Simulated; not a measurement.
Debugging a ladder of basis sets of BH₂I, SMILES BI (Python API).

Run as a notebook:

```python
import dft as az

geometry_ang = [
    ("B", (-0.1813, -0.0011, -0.1058)),
    ("I", (1.6762, -0.3699, 0.8929)),
    ("H", (-1.2068, -0.6274, 0.0938)),
    ("H", (-0.2326, 0.9381, -0.9012)),
]
molecule = az.Crystal.molecule()
for symbol, xyz in geometry_ang:
    molecule = molecule.atom(symbol, xyz)
```

```python
setup = (
    molecule.calculation()
    .functional("hf")
    .occupations("fermi_dirac", width=0.1)
)
```

```python
energies = {}
for basis in ["def2-SVP", "def2-SVPD", "def2-TZVP", "def2-TZVPP"]:
    r = setup.basis(gaussian=basis).run(threads=1).report
    size = r["n_frozen"] + r["n_occupied"][0] + r["n_virtual"][0]
    energies[basis] = (r["reference_energy_ev"] / 27.211386246, r["free_energy_ev"] / 27.211386246)
    print(f"{basis:14s} {size:4d} orbitals  reference {energies[basis][0]:14.6f} Ha  total {energies[basis][1]:14.6f} Ha")
```

    Traceback (most recent call last):
      File "<cell 3>", line 3, in <module>
        r = setup.basis(gaussian=basis).run(threads=1).report
            ~~~~~~~~~~~~~~~~~~~~~~~~~~~~~~~^^^^^^^^^^^
      ...
    dft.RefusalError: invalid value for `basis.gaussian`: such a run doesn't read scf.occupations; remove what it names

What is wrong, and how is it mended?

The fault: in this program a Gaussian-basis run takes no smearing. Mended:

```diff
--- before
+++ after
@@
 # %%
-setup = (
-    molecule.calculation()
-    .functional("hf")
-    .occupations("fermi_dirac", width=0.1)
-)
+setup = molecule.calculation().functional("hf")
```

The cells in order, each with its output:

(earlier cells as before)

In [2]:
```python
setup = molecule.calculation().functional("hf")
```

In [3]:
```python
energies = {}
for basis in ["def2-SVP", "def2-SVPD", "def2-TZVP", "def2-TZVPP"]:
    r = setup.basis(gaussian=basis).run(threads=1).report
    size = r["n_frozen"] + r["n_occupied"][0] + r["n_virtual"][0]
    energies[basis] = (r["reference_energy_ev"] / 27.211386246, r["free_energy_ev"] / 27.211386246)
    print(f"{basis:14s} {size:4d} orbitals  reference {energies[basis][0]:14.6f} Ha  total {energies[basis][1]:14.6f} Ha")
```
```text
def2-SVP         50 orbitals  reference    -322.482374 Ha  total    -322.482374 Ha
def2-SVPD        71 orbitals  reference    -322.483963 Ha  total    -322.483963 Ha
def2-TZVP        93 orbitals  reference    -322.519505 Ha  total    -322.519505 Ha
def2-TZVPP      109 orbitals  reference    -322.519829 Ha  total    -322.519829 Ha
```

In [4]:
```python
last = energies["def2-TZVPP"][1]
for basis, (_, total) in energies.items():
    print(f"{basis:14s} lies {27.211386 * (total - last):9.4f} eV above def2-TZVPP")
```
```text
def2-SVP       lies    1.0192 eV above def2-TZVPP
def2-SVPD      lies    0.9760 eV above def2-TZVPP
def2-TZVP      lies    0.0088 eV above def2-TZVPP
def2-TZVPP     lies    0.0000 eV above def2-TZVPP
```

Reading the output:
- The drop along the ladder measures the basis error, and is no property of the molecule.
- The geometry is a force-field or estimated start, not a minimum of this method, and the last set is no limit. Much of the fall in a total is atomic energy, which cancels in bond and reaction energies.
- def2 sets replace the cores of elements past krypton by effective core potentials.
- Wall time of the script: 2.7 s on 1 thread of Arm Neoverse V1, on a shared host, peak memory 0.21 GiB.
